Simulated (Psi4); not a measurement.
**CdH2O2 (Cd(OH)2): HF/def2-SV(P) (core potential, sweep point 1)**

What is the energy change on altering one bond length of CdH2O2 (Cd(OH)2) at HF/def2-SV(P) (core potential, sweep point 1)? The job is set up through a Python script.

Program for the calculation: Psi4 1.11.

### 1 Starting point

CdH2O2: 5 atoms, total charge 0, spin state singlet. SMILES: `[OH][Cd][OH]`. The shape comes from GFN1-xTB, which is rough for such elements, and wasn't checked as a minimum.

Bond lengths: Cd1–O2 1.912 Å, Cd1–O4 1.913 Å, O2–H3 0.960 Å, O4–H5 0.960 Å. Angles: O2–Cd1–O4 178.8°, Cd1–O2–H3 109.7°, Cd1–O4–H5 110.0°.

### 2 A single-point energy at HF/def2-SV(P) (core potential, sweep point 1)

Input file run.py:

```python
import psi4

psi4.set_memory('1600 MB')
psi4.set_num_threads(1)
psi4.set_output_file('run.log', False)

molecule = psi4.geometry("""
0 1
Cd     0.014030    -0.008910     0.004050
O      0.012050     0.026000     1.916220
H     -0.384340     0.844150     2.224620
O     -0.022050    -0.026980    -1.908260
H      0.380310    -0.834250    -2.236630
symmetry c1
""")

options = {'basis': 'def2-SV(P)', 'reference': 'rhf', 'puream': True, 'scf_type': 'pk'}
psi4.set_options(options)

result, w = psi4.energy('scf', return_wfn=True)
print('E =', round(result, 9))
```

Launch:

```bash
$ python run.py
```

run.log:

```text
[...]
    !!!  WARNING: ECP capability is in beta. Please check occupations closely.  !!!
[...]
  Running in c1 symmetry.
[...]
  Nuclear repulsion =  117.082884707559430
[...]
  Multiplicity = 1
[...]
  Nalpha       = 19
  Nbeta        = 19
[...]
    Number of basis functions: 56
[...]
   @RHF iter   1:  -317.27518127088740   -1.43779e+00   1.38540e-02 ADIIS/DIIS
[...]
   @RHF iter  10:  -317.55135800492263   -2.74395e-09   1.47435e-07 DIIS
[...]
    Orbital Energies [Eh]
    ---------------------
    Doubly Occupied:
       1A    -20.501013     2A    -20.500768     3A     -4.842999
       4A     -3.208718     5A     -3.206785     6A     -3.202593
       7A     -1.249508     8A     -1.232822     9A     -0.785488
      10A     -0.770916    11A     -0.766238    12A     -0.766199
      13A     -0.765959    14A     -0.601511    15A     -0.566808
      16A     -0.463867    17A     -0.456648    18A     -0.455159
      19A     -0.435668
[...]
  @RHF Final Energy:  -317.55135800492263
   => Energetics <=
    Nuclear Repulsion Energy =            117.0828847075594297
    One-Electron Energy =                -739.7091380313310083
    Two-Electron Energy =                 305.0748953188489736
    Total Energy =                       -317.5513580049226334
[...]
 Multipole Moments:
 ------------------------------------------------------------------------------------
     Multipole            Electronic (a.u.)      Nuclear  (a.u.)        Total (a.u.)
 ------------------------------------------------------------------------------------
 L = 1.  Multiply by 2.5417464519 to convert [e a0] to [Debye]
 Dipole X            :          0.3654115           -0.3247681            0.0406434
 Dipole Y            :         -0.1734927            0.1626325           -0.0108602
 Dipole Z            :          0.0146356           -0.0291919           -0.0145563
 Magnitude           :                                                    0.0445165
[...]
```

The script printed:

```text
E = -317.551358005
```

Wall time 1.5 s (1 thread of Intel Xeon 6975P-C (Granite Rapids), shared host); peak memory 0.2 GiB.

### 3 The distorted shape

Input file calc.py:

```python
import psi4

psi4.set_memory(1600000000)
psi4.set_num_threads(1)
psi4.core.set_output_file('run.log', False)

molecule = psi4.geometry("""
0 1
Cd     0.014426    -0.015892    -0.378396
O      0.012050     0.026000     1.916220
H     -0.384340     0.844150     2.224620
O     -0.021654    -0.033962    -2.290706
H      0.380706    -0.841232    -2.619076
units angstrom
symmetry c1
""")

psi4.set_options({
    'basis': 'def2-SV(P)',
    'puream': True,
    'scf_type': 'pk',
})

e_tot = psi4.energy("hf")
print(f'hf energy: {e_tot:.10f} Eh')
for k, v in sorted(psi4.core.scalar_variables().items()):
    print(f'{k:45s} {v:18.10f}')
```

Launch:

```bash
$ python calc.py
```

run.log:

```text
[...]
    !!!  WARNING: ECP capability is in beta. Please check occupations closely.  !!!
[...]
  Running in c1 symmetry.
[...]
  Nuclear repulsion =  108.162350096190821
[...]
  Multiplicity = 1
[...]
  Nalpha       = 19
  Nbeta        = 19
[...]
    Number of basis functions: 56
[...]
   @RHF iter   1:  -317.23020233696349   -1.55273e+00   1.41412e-02 DIIS/ADIIS
[...]
   @RHF iter  10:  -317.52978478673987   -2.07399e-08   3.77382e-07 DIIS
[...]
    Orbital Energies [Eh]
    ---------------------
    Doubly Occupied:
       1A    -20.516593     2A    -20.478941     3A     -4.863631
       4A     -3.231036     5A     -3.229636     6A     -3.221563
       7A     -1.256075     8A     -1.185661     9A     -0.793633
      10A     -0.789242    11A     -0.788957    12A     -0.785227
      13A     -0.781286    14A     -0.598487    15A     -0.550106
      16A     -0.469300    17A     -0.465143    18A     -0.413624
      19A     -0.406761
[...]
  @RHF Final Energy:  -317.52978478673987
   => Energetics <=
    Nuclear Repulsion Energy =            108.1623500961908206
    One-Electron Energy =                -721.7344377622082447
    Two-Electron Energy =                 296.0423028792775426
    Total Energy =                       -317.5297847867398673
[...]
 Multipole Moments:
 ------------------------------------------------------------------------------------
     Multipole            Electronic (a.u.)      Nuclear  (a.u.)        Total (a.u.)
 ------------------------------------------------------------------------------------
 L = 1.  Multiply by 2.5417464519 to convert [e a0] to [Debye]
 Dipole X            :          0.3866697           -0.3282341            0.0584355
 Dipole Y            :         -0.2793584            0.2237440           -0.0556144
 Dipole Z            :         -3.9127251            3.3182517           -0.5944734
 Magnitude           :                                                    0.5999219
[...]
```

Standard output:

```text
hf energy: -317.5297847867 Eh
CURRENT ENERGY                                   -317.5297847867
CURRENT REFERENCE ENERGY                         -317.5297847867
DD SOLVATION ENERGY                                 0.0000000000
HF KINETIC ENERGY                                 215.0206128682
HF POTENTIAL ENERGY                              -532.5503976549
HF TOTAL ENERGY                                  -317.5297847867
HF VIRIAL RATIO                                     2.4767411391
NUCLEAR REPULSION ENERGY                          108.1623500962
ONE-ELECTRON ENERGY                              -721.7344377622
PCM POLARIZATION ENERGY                             0.0000000000
PE ENERGY                                           0.0000000000
SCF ITERATION ENERGY                             -317.5297847867
SCF ITERATIONS                                     10.0000000000
SCF TOTAL ENERGY                                 -317.5297847867
TWO-ELECTRON ENERGY                               296.0423028793
```

Wall time 1.5 s (1 thread of Intel Xeon 6975P-C (Granite Rapids), shared host); peak memory 0.2 GiB.

### 4 Results

Level: HF/def2-SV(P) (core potential, sweep point 1).

| quantity | value |
| --- | --- |
| first shape: total energy | -317.55136 Eh |
| first shape: dipole moment | 0.11 D |
| first shape: HOMO energy | -11.86 eV |
| first shape: LUMO energy | 1.77 eV |
| first shape: HOMO–LUMO gap | 13.63 eV |
| distorted shape: total energy | -317.52978 Eh |
| distorted shape: dipole moment | 1.52 D |
| distorted shape: HOMO energy | -11.07 eV |
| distorted shape: LUMO energy | 1.03 eV |
| distorted shape: HOMO–LUMO gap | 12.10 eV |
| energy change with the Cd1–O2 bond stretched from 1.912 to 2.295 Å | 0.587 eV |

In words: With the Cd1–O2 bond stretched from 1.912 to 2.295 Å the energy rises by 0.59 eV (13.5 kcal/mol). The first shape isn't relaxed at this level, so the change isn't measured from a minimum.
